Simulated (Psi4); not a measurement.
# AlCl3 (aluminium trichloride (monomer)): PBE0/6-311+G(d,p)

Aim: the energy change on altering one bond length of AlCl3 (aluminium trichloride (monomer)) at PBE0/6-311+G**, from 2 runs. 

Program for the calculation: Psi4 1.11.

## Step 1: Starting point

AlCl3 has 4 atoms, charge 0, and is taken as a singlet. SMILES: `Cl[Al](Cl)Cl`. Geometry: relaxed at PBE0-D4/def2-TZVP.

Bond lengths: Cl1–Al2 2.069 Å, Al2–Cl3 2.069 Å, Al2–Cl4 2.069 Å. Angles: Cl1–Al2–Cl3 120.0°, Cl1–Al2–Cl4 120.0°, Cl3–Al2–Cl4 120.0°.

## Step 2: The energy at PBE0/6-311+G(d,p)

Input file alcl3.xyz:

```xyz
4
AlCl3
Cl    -1.135050    -0.108440     1.726210
Al     0.000010     0.000000    -0.000020
Cl     1.741960    -1.104030    -0.163630
Cl    -0.606920     1.212480    -1.562570
```

Input file job.py:

```python
import psi4

psi4.set_memory(2200000000)
psi4.set_num_threads(1)
psi4.core.set_output_file('alcl3.out', False)

with open('alcl3.xyz') as f:
    atoms = ''.join(f.readlines()[2:])
mol = psi4.geometry('0 1\n' + atoms + 'symmetry c1')

psi4.set_options({
    'basis': '6-311+G**',
    'puream': True,
    'e_convergence': 1e-09,
    'd_convergence': 1e-08,
    'scf_type': 'pk',
    'dft_radial_points': 99,
    'dft_spherical_points': 590,
})

result = psi4.energy('pbe0', molecule=mol)
print('E =', round(result, 9))
for k, v in sorted(psi4.core.scalar_variables().items()):
    print(f'{k:45s} {v:18.10f}')
```

Command:

```console
$ python job.py
```

alcl3.out:

```text
[...]
  Running in c1 symmetry.
[...]
  Nuclear repulsion =  297.623989262121370
[...]
  Multiplicity = 1
[...]
  Nalpha       = 32
  Nbeta        = 32
[...]
    Number of basis functions: 120
[...]
   @RKS iter   1: -1622.63019111140920   -1.90565e-01   3.85435e-03 DIIS/ADIIS
[...]
   @RKS iter   8: -1622.70949470591017   -9.32232e-11   3.74217e-09 DIIS
[...]
    Orbital Energies [Eh]
    ---------------------
    Doubly Occupied:
       1A   -101.742157     2A   -101.742156     3A   -101.742154
       4A    -56.245059     5A     -9.552870     6A     -9.552869
       7A     -9.552859     8A     -7.286264     9A     -7.286263
      10A     -7.286263    11A     -7.282116    12A     -7.282116
      13A     -7.282113    14A     -7.281306    15A     -7.281306
      16A     -7.281304    17A     -4.273107    18A     -2.806581
      19A     -2.802007    20A     -2.802007    21A     -0.874183
      22A     -0.856808    23A     -0.856807    24A     -0.489665
      25A     -0.425250    26A     -0.425248    27A     -0.390159
      28A     -0.373130    29A     -0.373128    30A     -0.366340
      31A     -0.366338    32A     -0.348100
[...]
  @RKS Final Energy: -1622.70949470591017
   => Energetics <=
    Nuclear Repulsion Energy =            297.6239892621213698
    One-Electron Energy =               -2836.6928150342464505
    Two-Electron Energy =                 994.0867574604063748
    DFT Exchange-Correlation Energy =     -77.7274263941915962
    Empirical Dispersion Energy =           0.0000000000000000
    VV10 Nonlocal Energy =                  0.0000000000000000
    Total Energy =                      -1622.7094947059101742
[...]
 Multipole Moments:
 ------------------------------------------------------------------------------------
     Multipole            Electronic (a.u.)      Nuclear  (a.u.)        Total (a.u.)
 ------------------------------------------------------------------------------------
 L = 1.  Multiply by 2.5417464519 to convert [e a0] to [Debye]
 Dipole X            :          0.0000241           -0.0000023            0.0000218
 Dipole Y            :         -0.0000056            0.0000006           -0.0000050
 Dipole Z            :         -0.0000453            0.0000041           -0.0000412
 Magnitude           :                                                    0.0000469
[...]
```

Standard output:

```text
E = -1622.709494706
CURRENT ENERGY                                  -1622.7094947059
CURRENT REFERENCE ENERGY                        -1622.7094947059
DD SOLVATION ENERGY                                 0.0000000000
DFT FUNCTIONAL TOTAL ENERGY                     -1622.7094947059
DFT TOTAL ENERGY                                -1622.7094947059
DFT VV10 ENERGY                                     0.0000000000
DFT XC ENERGY                                     -77.7274263942
GRID ELECTRONS ALPHA                               32.0000006553
GRID ELECTRONS BETA                                32.0000006553
GRID ELECTRONS TOTAL                               64.0000013106
NUCLEAR REPULSION ENERGY                          297.6239892621
ONE-ELECTRON ENERGY                             -2836.6928150342
PCM POLARIZATION ENERGY                             0.0000000000
PE ENERGY                                           0.0000000000
SCF ITERATION ENERGY                            -1622.7094947059
SCF ITERATIONS                                      8.0000000000
SCF TOTAL ENERGY                                -1622.7094947059
TWO-ELECTRON ENERGY                               994.0867574604
XC GRID RADIAL POINTS                              99.0000000000
XC GRID SPHERICAL POINTS                          590.0000000000
XC GRID TOTAL POINTS                           225634.0000000000
```

Run time: 23 s. Hardware: 1 thread of AMD EPYC 7R43 (Zen 3), shared host; peak memory 0.71 GiB.

## Step 3: The distorted shape: energy and gradient at PBE0/6-311+G(d,p)

Input file input.json:

```json
{
 "schema_name": "qcschema_input",
 "schema_version": 1,
 "molecule": {
  "schema_name": "qcschema_molecule",
  "schema_version": 2,
  "symbols": ["Cl", "Al", "Cl", "Cl"],
  "geometry": [-2.46663872, -0.23565641, 3.75132368, 1.89e-05, 0.0, -3.779e-05, 3.29182732, -2.08631433, -0.30921589, -1.14691258, 2.29125513, -2.95282935],
  "molecular_charge": 0,
  "molecular_multiplicity": 1,
  "fix_symmetry": "c1"
 },
 "driver": "gradient",
 "model": {
  "method": "pbe0",
  "basis": "6-311+G**"
 },
 "keywords": {
  "puream": true,
  "e_convergence": 1e-09,
  "d_convergence": 1e-08,
  "scf_type": "pk",
  "dft_radial_points": 99,
  "dft_spherical_points": 590
 }
}
```

Command:

```console
$ psi4 --qcschema input.json -n 1 --memory 2200MB
```

stdout:

```text
[...]
  Running in c1 symmetry.
[...]
  Nuclear repulsion =  284.232422078956404
[...]
  Multiplicity = 1
[...]
  Nalpha       = 32
  Nbeta        = 32
[...]
    Number of basis functions: 120
[...]
   @RKS iter   1: -1622.60606612129322   -3.08856e-01   3.85382e-03 DIIS/ADIIS
[...]
   @RKS iter  10: -1622.68916446820185   -1.36424e-12   4.94003e-09 DIIS
[...]
    Orbital Energies [Eh]
    ---------------------
    Doubly Occupied:
       1A   -101.755189     2A   -101.755189     3A   -101.727487
       4A    -56.272066     5A     -9.565628     6A     -9.565622
       7A     -9.534509     8A     -7.299217     9A     -7.299217
      10A     -7.294777    11A     -7.294777    12A     -7.293987
      13A     -7.293987    14A     -7.269132    15A     -7.263416
      16A     -7.262863    17A     -4.295999    18A     -2.829758
      19A     -2.825021    20A     -2.824633    21A     -0.880622
      22A     -0.868425    23A     -0.823787    24A     -0.492291
      25A     -0.433202    26A     -0.409313    27A     -0.394502
      28A     -0.376971    29A     -0.375117    30A     -0.370100
      31A     -0.341281    32A     -0.336089
[...]
  @RKS Final Energy: -1622.68916446820185
   => Energetics <=
    Nuclear Repulsion Energy =            284.2324220789564038
    One-Electron Energy =               -2809.6740429814435629
    Two-Electron Energy =                 980.4244765157533266
    DFT Exchange-Correlation Energy =     -77.6720200814680908
    Empirical Dispersion Energy =           0.0000000000000000
    VV10 Nonlocal Energy =                  0.0000000000000000
    Total Energy =                      -1622.6891644682020797
[...]
 Multipole Moments:
 ------------------------------------------------------------------------------------
     Multipole            Electronic (a.u.)      Nuclear  (a.u.)        Total (a.u.)
 ------------------------------------------------------------------------------------
 L = 1.  Multiply by 2.5417464519 to convert [e a0] to [Debye]
 Dipole X            :          0.3296270           -0.0099814            0.3196456
 Dipole Y            :          0.0314837           -0.0009528            0.0305309
 Dipole Z            :         -0.5013135            0.0151806           -0.4861330
 Magnitude           :                                                    0.5826068
[...]
  -Total Gradient:
     Atom            X                  Y                   Z
    ------   -----------------  -----------------  -----------------
       1       -0.030928418112    -0.002954680513     0.047036748774
       2        0.028158873790     0.002690229663    -0.042825540884
       3        0.001805879227    -0.000281226742    -0.001858423243
       4        0.000966888125     0.000545984081    -0.002357680712
[...]
```

The result, in JSON:

```text
{
 "driver": "gradient",
 "model": {
  "method": "pbe0",
  "basis": "6-311+G**"
 },
 "success": true,
 "return_result": [-0.030928418111776594, -0.0029546805134583534, 0.04703674877422217, 0.02815887379019447, 0.0026902296632836916, -0.04282554088419423, 0.0018058792268377533, -0.00028122674172653683, -0.0018584232425904092, 0.0009668881252612518, 0.0005459840810414923, -0.002357680711662341],
 "properties": {
  "calcinfo_nbasis": 120,
  "calcinfo_nmo": 120,
  "calcinfo_nalpha": 32,
  "calcinfo_nbeta": 32,
  "calcinfo_natom": 4,
  "nuclear_repulsion_energy": 284.2324220789564,
  "return_energy": -1622.6891644682019,
  "return_gradient": [-0.030928418111776594, -0.0029546805134583534, 0.04703674877422217, 0.02815887379019447, 0.0026902296632836916, -0.04282554088419423, 0.0018058792268377533, -0.00028122674172653683, -0.0018584232425904092, 0.0009668881252612518, 0.0005459840810414923, -0.002357680711662341],
  "scf_one_electron_energy": -2809.6740429814436,
  "scf_two_electron_energy": 980.4244765157533,
  "scf_xc_energy": -77.67202008146809,
  "scf_dipole_moment": [0.3196456212464529, 0.030530875637600596, -0.48613295784146837],
  "scf_total_energy": -1622.6891644682019,
  "scf_total_gradient": [-0.030928418111776594, -0.0029546805134583534, 0.04703674877422217, 0.02815887379019447, 0.0026902296632836916, -0.04282554088419423, 0.0018058792268377533, -0.00028122674172653683, -0.0018584232425904092, 0.0009668881252612518, 0.0005459840810414923, -0.002357680711662341],
  "scf_iterations": 10
 }
}
```

Wall time 35 s (1 thread of AMD EPYC 7R43 (Zen 3), shared host); peak memory 0.71 GiB.

## Step 4: Results

Level: PBE0/6-311+G**.

| quantity | value |
| --- | --- |
| first shape: total energy | -1622.70949 Eh |
| first shape: dipole moment | 0.00 D |
| first shape: HOMO energy | -9.47 eV |
| first shape: LUMO energy | -1.66 eV |
| first shape: HOMO–LUMO gap | 7.81 eV |
| distorted shape: total energy | -1622.68916 Eh |
| distorted shape: dipole moment | 1.48 D |
| distorted shape: HOMO energy | -9.15 eV |
| distorted shape: LUMO energy | -2.50 eV |
| distorted shape: HOMO–LUMO gap | 6.64 eV |
| distorted shape: largest force on an atom | 2.899 eV/Å |
| energy change with the Cl1–Al2 bond stretched from 2.069 to 2.379 Å | 0.553 eV |

What this shows: With the Cl1–Al2 bond stretched from 2.069 to 2.379 Å the energy rises by 0.55 eV (12.8 kcal/mol). The first shape isn't relaxed at this level, so the change isn't measured from a minimum.
